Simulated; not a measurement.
I need vertical energies of changing the electron count of C2H5GeNO, SMILES NC#C[O][GeH3]. Use the program through its Python package. Use (for the species named): PBE0, def2-SVPD basis, multiplicity 1, D3BJ dispersion.

| atom | x (Å) | y (Å) | z (Å) |
| --- | --- | --- | --- |
| N | -1.3922 | 1.4669 | -1.8982 |
| C | -0.7920 | 0.4808 | -1.2216 |
| C | -0.2589 | -0.4004 | -0.6405 |
| O | 0.4847 | -1.3945 | 0.0427 |
| Ge | 1.1725 | -1.0863 | 1.6392 |
| H | -1.4893 | 2.4843 | -1.4974 |
| H | -1.8518 | 1.3243 | -2.8339 |
| H | 0.9978 | 0.4242 | 2.0384 |
| H | 0.5208 | -1.9717 | 2.7704 |
| H | 2.6913 | -1.3787 | 1.6037 |

`c2h5geno_ip.py`:
```python
"""Vertical ionisation energy and electron affinity of C2H5GeNO."""

import dft as az

BASIS_SET = "def2-SVPD"
XC = "pbe0"
DISPERSION = "d3bj"


def energy(molecule, charge=0, unpaired=0):
    calc = molecule.calculation().basis(gaussian=BASIS_SET).functional(XC, dispersion=DISPERSION)
    if charge:
        calc = calc.charge(charge)
    if unpaired:
        calc = calc.spin("collinear", total=unpaired)
    return calc.run(threads=1, backend="cpu").report["free_energy_ev"]


def main() -> None:
    geometry_ang = [
        ("N", (-1.3922, 1.4669, -1.8982)),
        ("C", (-0.792, 0.4808, -1.2216)),
        ("C", (-0.2589, -0.4004, -0.6405)),
        ("O", (0.4847, -1.3945, 0.0427)),
        ("Ge", (1.1725, -1.0863, 1.6392)),
        ("H", (-1.4893, 2.4843, -1.4974)),
        ("H", (-1.8518, 1.3243, -2.8339)),
        ("H", (0.9978, 0.4242, 2.0384)),
        ("H", (0.5208, -1.9717, 2.7704)),
        ("H", (2.6913, -1.3787, 1.6037)),
    ]
    system = az.Crystal.molecule()
    for symbol, xyz in geometry_ang:
        system = system.atom(symbol, xyz)

    # total-energy differences at one geometry
    parent = energy(system, 0, 0)
    cation = energy(system, 1, 1)
    print(f"E(N)   = {parent:.5f} eV")
    print(f"E(N-1) = {cation:.5f} eV  (1 unpaired)")
    print(f"vertical ionisation energy {cation - parent:.3f} eV")
    anion = energy(system, -1, 1)
    print(f"E(N+1) = {anion:.5f} eV  (1 unpaired)")
    print(f"vertical electron affinity {parent - anion:.3f} eV" + ("" if anion < parent else " (unbound in this basis)"))
    print(f"fundamental gap IP - EA = {cation + anion - 2 * parent:.3f} eV")


if __name__ == "__main__":
    main()
```

```console
$ python c2h5geno_ip.py
E(N)   = -62183.09715 eV
E(N-1) = -62175.18420 eV  (1 unpaired)
vertical ionisation energy 7.913 eV
E(N+1) = -62181.98700 eV  (1 unpaired)
vertical electron affinity -1.110 eV (unbound in this basis)
fundamental gap IP - EA = 9.023 eV
```

At this unrelaxed geometry removing an electron costs 7.91 eV and an added one is unbound in this basis (by 1.11 eV).

Notes:
- Total energies depend on the basis set; only differences at equal settings carry meaning.
- The geometry is a force-field or estimated start, not a minimum of this method, and the basis set is short of its limit. All parts are taken at fixed geometry, without zero-point energy. At an unrelaxed start these energies can be a whole eV from those at the minimum, and a small affinity can change sign.
- A negative electron affinity means that the anion is unbound here; its size hangs on the basis and tends to about zero as the basis grows, and so does its part in any gap built on it.
- Finished in 3 min on 1 thread of Arm Neoverse V1, on a shared host, peak memory 0.91 GiB.
